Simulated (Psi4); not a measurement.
**Si2H4ClF (SMILES F[SiH]([SiH3])Cl) at HF/3-21G**

What is the energy change on altering one bond length of Si2H4ClF at HF/3-21G? 

The calculation is run with Psi4 1.11.

1 further run of the same task is left out (set aside as unsound or not needed). Runs told in other sessions of the task aren't counted.

**1. The molecule**

The species is Si2H4ClF (8 atoms), meant as a singlet with charge 0. As SMILES, `F[SiH]([SiH3])Cl`. The coordinates come from a PBE0-D4/def2-TZVP relaxation.

Bond lengths: F1–Si2 1.597 Å, Si2–Si3 2.339 Å, Si2–Cl4 2.049 Å, Si2–H5 1.481 Å, Si3–H6 1.487 Å, Si3–H7 1.486 Å, Si3–H8 1.485 Å. Some angles: F1–Si2–Si3 109.8°, F1–Si2–Cl4 107.9°, Si3–Si2–Cl4 109.0°, F1–Si2–H5 107.2°, Si3–Si2–H5 115.4°, Cl4–Si2–H5 107.3°, Si2–Si3–H6 110.0°, Si2–Si3–H7 108.3°, Si2–Si3–H8 109.2°, H6–Si3–H7 109.5°.

**2. The energy at HF/3-21G**

File job.inp:

```
memory 2.2 GB

molecule {
  F
  Si 1 R2
  Si 2 R3 1 A3
  Cl 2 R4 1 A4 3 D4
  H 2 R5 1 A5 4 D5
  H 3 R6 2 A6 5 D6
  H 3 R7 6 A7 2 D7
  H 3 R8 7 A8 6 D8

  R2 = 1.597009
  R3 = 2.338917
  A3 = 109.84143
  R4 = 2.048743
  A4 = 107.90538
  D4 = 118.69745
  R5 = 1.481364
  A5 = 107.16542
  D5 = 115.25127
  R6 = 1.48651
  A6 = 110.04862
  D6 = 60.51712
  R7 = 1.485918
  A7 = 109.49091
  D7 = 118.94799
  R8 = 1.484997
  A8 = 109.86345
  D8 = -120.78484
  units angstrom
  symmetry c1
  no_reorient
  no_com
}

set puream true
set e_convergence 1e-09
set d_convergence 1e-08
set scf_type pk

energy_value, wavefunction = energy("scf/3-21G", return_wfn=True)
print_variables()
```

The run is started by

```bash
psi4 -i job.inp -o job.out -n 1
```

job.out, shortened:

```text
[...]
  Running in c1 symmetry.
[...]
  Nuclear repulsion =  276.205007975805472
[...]
  Multiplicity = 1
[...]
  Nalpha       = 29
  Nbeta        = 29
[...]
    Number of basis functions: 56
[...]
   @RHF iter   1: -1133.34137308890217   -6.38511e-01   5.51694e-03 DIIS/ADIIS
[...]
   @RHF iter  10: -1133.39418503921502   -7.50333e-12   7.43263e-09 DIIS
[...]
    Orbital Energies [Eh]
    ---------------------
    Doubly Occupied:
       1A   -104.109078     2A    -68.405577     3A    -68.310023
       4A    -26.164394     5A    -10.505848     6A     -7.969085
       7A     -7.964985     8A     -7.964917     9A     -6.213782
      10A     -6.129055    11A     -4.310258    12A     -4.308487
      13A     -4.308073    14A     -4.224533    15A     -4.223955
      16A     -4.223930    17A     -1.591041    18A     -1.126499
      19A     -0.801313    20A     -0.737639    21A     -0.670432
      22A     -0.662251    23A     -0.626663    24A     -0.534935
      25A     -0.512033    26A     -0.504615    27A     -0.498770
      28A     -0.480081    29A     -0.421424
[...]
  @RHF Final Energy: -1133.39418503921502
   => Energetics <=
    Nuclear Repulsion Energy =            276.2050079758054721
    One-Electron Energy =               -2122.1910343339836800
    Two-Electron Energy =                 712.5918413189632474
    Total Energy =                      -1133.3941850392147899
[...]
 Multipole Moments:
 ------------------------------------------------------------------------------------
     Multipole            Electronic (a.u.)      Nuclear  (a.u.)        Total (a.u.)
 ------------------------------------------------------------------------------------
 L = 1.  Multiply by 2.5417464519 to convert [e a0] to [Debye]
 Dipole X            :          2.7850619           -3.6284265           -0.8433647
 Dipole Y            :          6.2818592           -6.9835394           -0.7016802
 Dipole Z            :         -3.3447841            3.7860362            0.4412522
 Magnitude           :                                                    1.1825069
[...]
```

It took 1.1 s on 1 thread of AMD EPYC 9R45 (Zen 5), shared host; peak memory 0.2 GiB.

**3. The distorted shape: energy and forces at HF/3-21G**

File clfh4si2.json:

```json
{
 "schema_name": "qcschema_input",
 "schema_version": 1,
 "molecule": {
  "schema_name": "qcschema_molecule",
  "schema_version": 2,
  "symbols": ["F", "Si", "Si", "Cl", "H", "H", "H", "H"],
  "geometry": [-2.78913371, 3.1565834, 0.51004653, -1.00126383, 1.29709289, -1.05634746, 0.74087469, -1.73742932, 1.64407118, -3.17671654, -0.48472987, -3.71745978, 1.12741061, 3.12825263, -2.63106568, 2.28421401, -0.48661959, 3.63017333, 2.37454292, -3.43969461, 0.12151884, -1.32950926, -3.21349439, 2.8313861],
  "molecular_charge": 0,
  "molecular_multiplicity": 1,
  "fix_symmetry": "c1",
  "fix_com": true,
  "fix_orientation": true
 },
 "driver": "gradient",
 "model": {
  "method": "hf",
  "basis": "3-21G"
 },
 "keywords": {
  "reference": "rhf",
  "puream": true,
  "e_convergence": 1e-09,
  "d_convergence": 1e-08,
  "scf_type": "pk",
  "scf_properties": ["MULLIKEN_CHARGES", "DIPOLE", "QUADRUPOLE"]
 }
}
```

The run is started by

```bash
psi4 --qcschema clfh4si2.json -n 1 --memory 2200MB
```

stdout, shortened:

```text
[...]
  Running in c1 symmetry.
[...]
  Nuclear repulsion =  275.122490039934860
[...]
  Multiplicity = 1
[...]
  Nalpha       = 29
  Nbeta        = 29
[...]
    Number of basis functions: 56
[...]
   @RHF iter   1: -1133.32658376116069   -7.03444e-01   5.52357e-03 ADIIS/DIIS
[...]
   @RHF iter  10: -1133.37991448786829   -7.27596e-12   6.80541e-09 DIIS
[...]
  @RHF Final Energy: -1133.37991448786829
   => Energetics <=
    Nuclear Repulsion Energy =            275.1224900399348599
    One-Electron Energy =               -2119.8365424172161511
    Two-Electron Energy =                 711.3341378894131140
    Total Energy =                      -1133.3799144878682910
[...]
 Multipole Moments:
 ------------------------------------------------------------------------------------
     Multipole            Electronic (a.u.)      Nuclear  (a.u.)        Total (a.u.)
 ------------------------------------------------------------------------------------
 L = 1.  Multiply by 2.5417464519 to convert [e a0] to [Debye]
 Dipole X            :         79.2713790          -78.2951743            0.9762047
 Dipole Y            :        -10.2180329            9.9925768           -0.2254561
 Dipole Z            :         47.0124299          -46.4262528            0.5861771
 Magnitude           :                                                    1.1607798
 L = 2.  Multiply by 1.3450342976 to convert [e a0^2] to [Debye ang]
 Quadrupole XX       :       -317.1979041          277.1840584          -40.0138457
 Quadrupole XY       :         91.7597504          -90.7431033            1.0166472
[...]
  -Total Gradient:
     Atom            X                  Y                   Z
    ------   -----------------  -----------------  -----------------
       1        0.017613171336    -0.020339509950    -0.015137148030
       2       -0.075498079034    -0.032904842509     0.010467895709
       3       -0.004421031842     0.004555271845    -0.003640490690
       4        0.024126036842     0.019898335186     0.031983757932
       5        0.036150227057     0.031878349976    -0.026445639991
       6        0.000737425142    -0.000773605854     0.001286896846
       7        0.001171524734    -0.001382906108     0.000334448335
       8        0.000120725755    -0.000931092587     0.001150279888
[...]
```

The result, in JSON:

```text
{
 "driver": "gradient",
 "model": {
  "method": "hf",
  "basis": "3-21G"
 },
 "success": true,
 "return_result": [0.01761317133582671, -0.020339509950093815, -0.015137148029943245, -0.07549807903350164, -0.0329048425091253, 0.010467895709335307, -0.004421031842434427, 0.004555271845161538, -0.0036404906903896375, 0.02412603684151947, 0.019898335185734806, 0.03198375793182612, 0.03615022705737371, 0.03187834997592018, -0.02644563999089318, 0.0007374251415005056, -0.0007736058535647433, 0.0012868968455263807, 0.0011715247342810736, -0.0013829061084178473, 0.0003344483352041572, 0.00012072575516386408, -0.0009310925872357267, 0.0011502798884741317],
 "properties": {
  "calcinfo_nbasis": 56,
  "calcinfo_nmo": 56,
  "calcinfo_nalpha": 29,
  "calcinfo_nbeta": 29,
  "calcinfo_natom": 8,
  "nuclear_repulsion_energy": 275.12249003993486,
  "return_energy": -1133.3799144878683,
  "return_gradient": [0.01761317133582671, -0.020339509950093815, -0.015137148029943245, -0.07549807903350164, -0.0329048425091253, 0.010467895709335307, -0.004421031842434427, 0.004555271845161538, -0.0036404906903896375, 0.02412603684151947, 0.019898335185734806, 0.03198375793182612, 0.03615022705737371, 0.03187834997592018, -0.02644563999089318, 0.0007374251415005056, -0.0007736058535647433, 0.0012868968455263807, 0.0011715247342810736, -0.0013829061084178473, 0.0003344483352041572, 0.00012072575516386408, -0.0009310925872357267, 0.0011502798884741317],
  "scf_one_electron_energy": -2119.836542417216,
  "scf_two_electron_energy": 711.3341378894131,
  "scf_dipole_moment": [0.9762047116944643, -0.22545609910128306, 0.5861771077597666],
  "scf_total_energy": -1133.3799144878683,
  "scf_total_gradient": [0.01761317133582671, -0.020339509950093815, -0.015137148029943245, -0.07549807903350164, -0.0329048425091253, 0.010467895709335307, -0.004421031842434427, 0.004555271845161538, -0.0036404906903896375, 0.02412603684151947, 0.019898335185734806, 0.03198375793182612, 0.03615022705737371, 0.03187834997592018, -0.02644563999089318, 0.0007374251415005056, -0.0007736058535647433, 0.0012868968455263807, 0.0011715247342810736, -0.0013829061084178473, 0.0003344483352041572, 0.00012072575516386408, -0.0009310925872357267, 0.0011502798884741317],
  "scf_iterations": 10
 }
}
```

Wall time 1.3 s (1 thread of AMD EPYC 9R45 (Zen 5), shared host); peak memory 0.2 GiB.

**4. Summary of results**

Level: HF/3-21G.

| quantity | value |
| --- | --- |
| first shape: total energy | -1133.39419 Eh |
| first shape: dipole moment | 3.01 D |
| first shape: HOMO energy | -11.47 eV |
| first shape: LUMO energy | 2.87 eV |
| first shape: HOMO–LUMO gap | 14.33 eV |
| distorted shape: total energy | -1133.37991 Eh |
| distorted shape: dipole moment | 2.95 D |
| distorted shape: HOMO energy | -11.37 eV |
| distorted shape: LUMO energy | 2.72 eV |
| distorted shape: HOMO–LUMO gap | 14.09 eV |
| distorted shape: largest force on an atom | 4.269 eV/Å |
| energy change with the Si2–H5 bond stretched from 1.481 to 1.704 Å | 0.388 eV |

With the Si2–H5 bond stretched from 1.481 to 1.704 Å the energy rises by 0.39 eV (37.5 kJ/mol). The first shape isn't relaxed at this level, so the change isn't measured from a minimum. Mulliken charges (distorted shape) run from -0.48 on F1 to +1.08 on Si2.
